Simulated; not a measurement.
Working through the interaction energy of a dimer with the counterpoise correction of H₃OPSi, SMILES O1[SiH2]P1

Program: the DFT code, driven from Python.

At the Python prompt:
```pycon
>>> import dft as az
>>> BASIS_SET = 'def2-SVP'
>>> LEVEL = 'mp2'
>>> FIRST = [
...     ('O', (0.7192, -0.882, 0.2045)),
...     ('Si', (-0.3975, 0.0468, -0.6722)),
...     ('P', (-0.1334, -0.3335, 1.4779)),
...     ('H', (-1.1879, -0.8448, -1.4684)),
...     ('H', (0.3118, 1.1922, -1.3104)),
...     ('H', (0.6878, 0.8214, 1.7686)),
... ]
>>> SECOND = [
...     ('O', (-4.4922, 2.5004, 3.1879)),
...     ('Si', (-2.9454, 1.8056, 3.1343)),
...     ('P', (-4.7763, 1.2902, 4.2386)),
...     ('H', (-2.0163, 2.7488, 3.6827)),
...     ('H', (-2.7146, 1.2274, 1.7797)),
...     ('H', (-5.3019, 0.3362, 3.2866)),
... ]
>>> def energy(atoms, ghosts=()):
...     molecule = az.Crystal.molecule()
...     for symbol, xyz in atoms:
...         molecule = molecule.atom(symbol, xyz)
...     calc = (
...         molecule.calculation()
...         .basis(gaussian=BASIS_SET)  # atom-centred Gaussian functions
...         .correlation(LEVEL)  # correlation on top of the mean field
...     )
...     deck = calc.input()
...     if ghosts:
...         deck = deck.set(az.key.basis.gaussian.ghost_atoms, [{'symbol': s, 'position_ang': list(xyz)} for s, xyz in ghosts])
...     return az.Session.from_dict(deck).plan().execute().report['free_energy_ev']
...
>>> # monomers in their own basis and in the basis of the dimer
>>> both = energy(FIRST + SECOND)

>>> alone = energy(FIRST) + energy(SECOND)
>>> ghosted = energy(FIRST, SECOND) + energy(SECOND, FIRST)
>>> print(f'dimer {both:.6f} eV')
dimer -38443.542400 eV
>>> print(f'interaction, uncorrected   {96.485332 * (both - alone):8.3f} kJ/mol')
interaction, uncorrected     -0.447 kJ/mol
>>> print(f'interaction, counterpoise  {96.485332 * (both - ghosted):8.3f} kJ/mol')
interaction, counterpoise     3.460 kJ/mol
>>> print(f'basis-set superposition    {96.485332 * (alone - ghosted):8.3f} kJ/mol')
basis-set superposition       3.907 kJ/mol
```

Uncorrected it is -0.447 kJ/mol, with the counterpoise correction 3.460 kJ/mol; the difference, 3.91 kJ/mol, is the superposition error. The sign changes with the correction, so this basis doesn't settle it.

Total energies depend on the basis set; only differences at equal settings carry meaning. The dimer is a generated trial pose of unrelaxed monomers, not a minimum, so the figure is no binding energy, and the basis set is small. Hardware and time: 12 s on 1 thread of Intel(R) Xeon(R) 6975P-C (Granite Rapids), on a shared host, peak memory 0.34 GiB.

(Lines on the test bed's own set-up are left out of the output.)
